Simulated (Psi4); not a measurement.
# MP2/def2-QZVPPD (density fitting, core potential, density fitting for correlation, sweep point 7) run of AlI (iodoaluminum)

What is the vertical ionisation energy of AlI (iodoaluminum) at MP2/def2-QZVPPD (density fitting, core potential, density fitting for correlation, sweep point 7)? 

The results are computed with Psi4 1.11.

### Step 1. The system as given

AlI: 2 atoms, total charge 0, spin state singlet. As SMILES, `[Al][I]`. The bond length is the measured one.

Bond lengths: Al1–I2 2.537 Å.

### Step 2. The energy at MP2/def2-QZVPPD (density fitting, core potential, density fitting for correlation, sweep point 7)

ali.py reads:

```python
import psi4

psi4.set_memory('1600 MB')
psi4.set_num_threads(1)
psi4.set_output_file('run.log', False)

m = psi4.geometry("""
Al     0.000000     0.000000     0.000000
I      0.000000     0.000000     2.537102
units angstrom
symmetry c1
""")

psi4.set_options({
    'basis': 'def2-QZVPPD',
    'puream': True,
    'scf_type': 'df',
    'num_frozen_docc': 9,
})

e, wfn = psi4.energy('mp2', molecule=m, return_wfn=True)
print(f'mp2 energy: {e:.10f} Eh')
for k, v in sorted(psi4.core.scalar_variables().items()):
    print(f'{k:45s} {v:18.10f}')
```

The run is started by

```console
$ python ali.py
```

run.log:

```text
[...]
    !!!  WARNING: ECP capability is in beta. Please check occupations closely.  !!!
[...]
  Running in c1 symmetry.
[...]
  Nuclear repulsion =   67.787023725396139
[...]
  Multiplicity = 1
[...]
  Nalpha       = 19
  Nbeta        = 19
[...]
    Number of basis functions: 167
[...]
   @DF-RHF iter   1:  -538.10667163764606   -2.47163e+00   5.85896e-03 ADIIS/DIIS
[...]
   @DF-RHF iter  13:  -538.64525021554596   -1.12550e-11   5.48293e-09 DIIS
[...]
    Orbital Energies [Eh]
    ---------------------
    Doubly Occupied:
       1A    -58.527658     2A     -7.715990     3A     -5.565355
       4A     -5.563540     5A     -5.563540     6A     -4.936450
       7A     -3.244499     8A     -3.244383     9A     -3.244383
      10A     -2.260292    11A     -2.258947    12A     -2.258947
      13A     -2.256865    14A     -2.256865    15A     -0.877077
      16A     -0.481153    17A     -0.373127    18A     -0.373127
      19A     -0.317280
[...]
  @DF-RHF Final Energy:  -538.64525021554596
   => Energetics <=
    Nuclear Repulsion Energy =             67.7870237253961392
    One-Electron Energy =                -990.2255906987041953
    Two-Electron Energy =                 383.7933167577621134
    Total Energy =                       -538.6452502155459570
[...]
 Multipole Moments:
 ------------------------------------------------------------------------------------
     Multipole            Electronic (a.u.)      Nuclear  (a.u.)        Total (a.u.)
 ------------------------------------------------------------------------------------
 L = 1.  Multiply by 2.5417464519 to convert [e a0] to [Debye]
 Dipole X            :         -0.0000009            0.0000000           -0.0000009
 Dipole Y            :          0.0000003            0.0000000            0.0000003
 Dipole Z            :         29.6490398          -30.3836614           -0.7346216
 Magnitude           :                                                    0.7346216
[...]
```

The script printed:

```text
mp2 energy: -539.3687181850 Eh
CURRENT CORRELATION ENERGY                         -0.7234679694
CURRENT ENERGY                                   -539.3687181850
CURRENT REFERENCE ENERGY                         -538.6452502155
CUSTOM SCS-MP2 CORRELATION ENERGY                  -0.6481815254
CUSTOM SCS-MP2 TOTAL ENERGY                      -539.2934317410
DD SOLVATION ENERGY                                 0.0000000000
HF KINETIC ENERGY                                 355.6285948767
HF POTENTIAL ENERGY                              -894.2738450923
HF TOTAL ENERGY                                  -538.6452502155
HF VIRIAL RATIO                                     2.5146286265
MP2 CORRELATION ENERGY                             -0.7234679694
MP2 DOUBLES ENERGY                                 -0.7234679694
MP2 OPPOSITE-SPIN CORRELATION ENERGY               -0.4696448488
MP2 SAME-SPIN CORRELATION ENERGY                   -0.2538231206
MP2 SINGLES ENERGY                                 -0.0000000000
MP2 TOTAL ENERGY                                 -539.3687181850
NUCLEAR REPULSION ENERGY                           67.7870237254
ONE-ELECTRON ENERGY                              -990.2255906987
PCM POLARIZATION ENERGY                             0.0000000000
PE ENERGY                                           0.0000000000
SCF ITERATION ENERGY                             -538.6452502155
SCF ITERATIONS                                     13.0000000000
SCF TOTAL ENERGY                                 -538.6452502155
SCS-MP2 CORRELATION ENERGY                         -0.6481815254
SCS-MP2 TOTAL ENERGY                             -539.2934317410
TWO-ELECTRON ENERGY                               383.7933167578
```

It took 4.5 s on 1 thread of Intel Xeon Platinum 8488C (Sapphire Rapids), shared host; peak memory 0.33 GiB.

### Step 3. The doublet cation, same level

calc.py reads:

```python
import psi4

psi4.set_memory(1600000000)
psi4.set_num_threads(1)
psi4.set_output_file('output.dat', False)

molecule = psi4.geometry("""
1 2
Al     0.000000     0.000000     0.000000
I      0.000000     0.000000     2.537102
symmetry c1
""")

psi4.set_options({
    'basis': 'def2-QZVPPD',
    'reference': 'uhf',
    'puream': True,
    'scf_type': 'df',
    'num_frozen_docc': 9,
    'maxiter': 150,
})

e, wfn = psi4.energy("mp2", return_wfn=True)
print(f'mp2 energy: {e:.10f} Eh')
```

The run is started by

```console
$ python calc.py
```

output.dat:

```text
[...]
    !!!  WARNING: ECP capability is in beta. Please check occupations closely.  !!!
[...]
  Running in c1 symmetry.
[...]
  Nuclear repulsion =   67.787023725396139
[...]
  Multiplicity = 2
[...]
  Nalpha       = 19
  Nbeta        = 18
[...]
    Number of basis functions: 167
[...]
   @DF-UHF iter   1:  -537.87246858122512   -2.23743e+00   5.45974e-03 ADIIS/DIIS
[...]
   @DF-UHF iter  17:  -538.35488392614150   -6.25278e-12   4.39433e-09 DIIS
[...]
   @S^2 Observed:                7.829363716E-01
[...]
    Orbital Energies [Eh]
    ---------------------
    Alpha Occupied:
       1A    -58.819369     2A     -7.944181     3A     -5.800198
       4A     -5.787920     5A     -5.787920     6A     -5.225319
       7A     -3.534578     8A     -3.532384     9A     -3.532384
      10A     -2.493491    11A     -2.489235    12A     -2.489235
      13A     -2.478486    14A     -2.478486    15A     -1.103773
      16A     -0.727834    17A     -0.595841    18A     -0.580867
      19A     -0.580867
    Alpha Virtual:
      20A     -0.193129    21A     -0.193129    22A     -0.113294
      23A     -0.092003    24A     -0.056971    25A     -0.056971
[...]
  @DF-UHF Final Energy:  -538.35488392614150
   => Energetics <=
    Nuclear Repulsion Energy =             67.7870237253961392
    One-Electron Energy =                -981.0902295025022113
    Two-Electron Energy =                 374.9483218509645894
    Total Energy =                       -538.3548839261414969
  UHF NO Occupations:
  HONO-2 :   17  A 1.9994157
  HONO-1 :   18  A 1.9843027
[...]
 Multipole Moments:
 ------------------------------------------------------------------------------------
     Multipole            Electronic (a.u.)      Nuclear  (a.u.)        Total (a.u.)
 ------------------------------------------------------------------------------------
 L = 1.  Multiply by 2.5417464519 to convert [e a0] to [Debye]
 Dipole X            :         -0.0000006            0.0000000           -0.0000006
 Dipole Y            :         -0.0000009            0.0000000           -0.0000009
 Dipole Z            :         27.0672888          -30.3836614           -3.3163726
 Magnitude           :                                                    3.3163726
[...]
```

The script printed:

```text
mp2 energy: -539.0465781745 Eh
```

Run time: 5.4 s. Hardware: 1 thread of Intel Xeon Platinum 8488C (Sapphire Rapids), shared host; peak memory 0.35 GiB.

### Step 4. Summary of results

Level: MP2/def2-QZVPPD (density fitting, core potential, density fitting for correlation, sweep point 7), 9 core orbitals frozen.

| quantity | value |
| --- | --- |
| singlet AlI: total energy | -539.36872 Eh |
| singlet AlI: HOMO energy (Hartree–Fock orbitals) | -8.63 eV |
| singlet AlI: LUMO energy (Hartree–Fock orbitals) | 0.48 eV |
| singlet AlI: HOMO–LUMO gap (Hartree–Fock orbitals) | 9.11 eV |
| singlet AlI: correlation energy (9 core orbitals frozen) | -723.5 mEh |
| doublet cation: total energy | -539.04658 Eh |
| doublet cation: HOMO energy (Hartree–Fock orbitals) (highest over α and β) | -15.65 eV |
| doublet cation: LUMO energy (Hartree–Fock orbitals) (lowest over α and β) | -7.24 eV |
| doublet cation: correlation energy (9 core orbitals frozen) | -691.7 mEh |
| doublet cation: ⟨S²⟩ of the reference determinant | 0.783 |
| vertical ionisation energy (to the doublet cation) | 8.766 eV |

The vertical ionisation energy comes to 8.77 eV (202 kcal/mol).
